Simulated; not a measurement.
**ScIn3: a trial structure relaxed**

The task: take a trial cell of ScIn3 to zero force and stress.

Program: an electronic-structure code. Level of theory: DFT PBE, scalar-relativistic, plane waves, PAW. These are calculated values, not measurements.

1 further run of the same task is left out (it didn't finish).

### Step 1. The structure to begin with

Symmetry: P3, No. 143, trigonal system. Conventional cell: a = 4.859 Å, b = 4.859 Å, c = 5.050 Å, α = 90.00°, β = 90.00°, γ = 120.00°. Around Sc (site symmetry 3) lie 3 In at 2.17 Å. In (site symmetry 1) has 2 In at 2.12 Å and 1 Sc at 2.17 Å as nearest neighbours.

Coordinates:

```cif
data_structure
_symmetry_space_group_name_H-M 'P 1'
_symmetry_Int_Tables_number 1
_cell_length_a 4.8590
_cell_length_b 4.8590
_cell_length_c 5.0496
_cell_angle_alpha 90.000
_cell_angle_beta 90.000
_cell_angle_gamma 120.000
_cell_volume 103.25
loop_
_atom_site_label
_atom_site_type_symbol
_atom_site_fract_x
_atom_site_fract_y
_atom_site_fract_z
_atom_site_occupancy
Sc1 Sc 0.66667 0.33333 0.11886 1
In1 In 0.44186 0.38133 0.47399 1
In2 In 0.61867 0.06053 0.47399 1
In3 In 0.93947 0.55814 0.47399 1
```

The cell is invented: random cell by space group and Wyckoff sites (P3, No. 143). Its size is a rough estimate.

### Step 2. A first look at the guess

The input, input.yaml:

```yaml
crystal:
  lattice:
    - [4.85898845, 0.0, 0.0]
    - [-2.42949422, 4.20800743, 0.0]
    - [0.0, 0.0, 5.0496294]
  atoms:
    - { symbol: Sc, position: [0.66666667, 0.33333333, 0.11886088] }
    - { symbol: In, position: [0.44186149, 0.3813344, 0.47399234] }
    - { symbol: In, position: [0.6186656, 0.0605271, 0.47399234] }
    - { symbol: In, position: [0.9394729, 0.55813851, 0.47399234] }
basis:
  ecutwfc: 420
kpoints:
  mp_grid: { grid: [6, 6, 4] }
hamiltonian:
  xc: pbe
scf:
  occupations: { method: gaussian, width: 0.1 }
  lower_state_search: "off"
output:
  forces: true
  stress: true
  eigenvalues: true
```

Command:

```sh
> dft run input.yaml --threads 4 --pin off --max-ram 8192MiB --backend cpu --events-out ev --progress --plain --runs-dir out
```

What it wrote (excerpt; [...] marks lines left out):

```text
[...]
SCF converged after 8 iterations
Free energy (F): -18910.486581 eV
[...]
E sigma→0 (E₀):  -18910.480011 eV
Entropy (-TS):   -0.013140 eV (-3.285 meV/atom)
Fermi energy:    9.932427 eV
[...]
--- Forces (eV/Å), atoms counted from 1 ---
  atom   1  Sc    -0.00000000     0.00000000   -23.07956544
  atom   2  In   -26.19162711     4.36148828     7.69319652
  atom   3  In     9.31865391   -24.86335858     7.69319652
  atom   4  In    16.87297320    20.50187031     7.69319652
[...]
--- Stress (GPa, compression-positive) ---
       79.512249       0.000001       0.000000
       -0.000001      79.512249      -0.000000
        0.000000      -0.000000      61.625488
  P = ⅓ Tr σ = 73.5500 GPa (735.500 kbar)
--- Band table (eV; the first three rows and the last of 30) ---
[...]
```

Wall time 3.2 s (4 threads of Arm Neoverse V1, shared host); peak memory 0.4 GiB.

Read-out: pressure 73.5 GPa, largest force 27.64 eV/Å, gap on this mesh none (metal). A guess like this is first relaxed loosely on the coarse mesh.

(Continued in part 2 of 3.)
